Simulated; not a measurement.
# La3F: the cost of one run

Method: DFT PBE, scalar-relativistic, plane waves, PAW.

### 1 The structure to begin with

Symmetry: P4/mmm, No. 123, tetragonal system. Conventional cell: a = 4.890 Å, b = 4.890 Å, c = 4.592 Å, α = 90.00°, β = 90.00°, γ = 90.00°. La (site symmetry mmm) has 8 La at 3.35 to 3.46 Å and 4 F at 3.35 Å in its first shell of neighbours. Around La (site symmetry 4/mmm) lie 8 La at 3.35 Å and 4 F at 3.46 Å. F (site symmetry 4/mmm) is surrounded by 12 La at 3.35 to 3.46 Å.

Structure file:

```
CELL_PARAMETERS angstrom
4.88998 0.00000 0.00000
0.00000 4.88998 0.00000
0.00000 0.00000 4.59170
ATOMIC_POSITIONS crystal
La 0.00000 0.50000 0.00000
La 0.50000 0.00000 0.00000
La 0.00000 0.00000 0.50000
F 0.50000 0.50000 0.50000
```

A structure generator made this guess: species swapped into a database cell of Fe3Pt (P4/mmm, No. 123), with La on the Fe sites and F on the Pt sites. The dimensions are guesses.

### 2 A first look at the guess

The input, input.yaml:

```yaml
crystal:
  lattice:
    - [4.88997609, 0.0, 0.0]
    - [0.0, 4.88997609, 0.0]
    - [0.0, 0.0, 4.59170187]
  atoms:
    - { symbol: La, position: [0.0, 0.5, 0.0] }
    - { symbol: La, position: [0.5, 0.0, 0.0] }
    - { symbol: La, position: [0.0, 0.0, 0.5] }
    - { symbol: F, position: [0.5, 0.5, 0.5] }
basis:
  ecutwfc: 420
kpoints:
  mp_grid: { grid: [4, 4, 4] }
hamiltonian:
  xc: pbe
scf:
  occupations: { method: gaussian, width: 0.1 }
  lower_state_search: "off"
output:
  forces: true
  stress: true
  eigenvalues: true
```

Started as:

```sh
dft run input.yaml --threads 1 --pin off --max-ram 2560MiB --backend cpu --events-out ev --progress --plain --runs-dir out
```

Q: Estimate wall time and peak memory on 1 thread of AMD EPYC (Zen 3), shared host.

About 7.6 s, with a peak of 0.39 GiB.
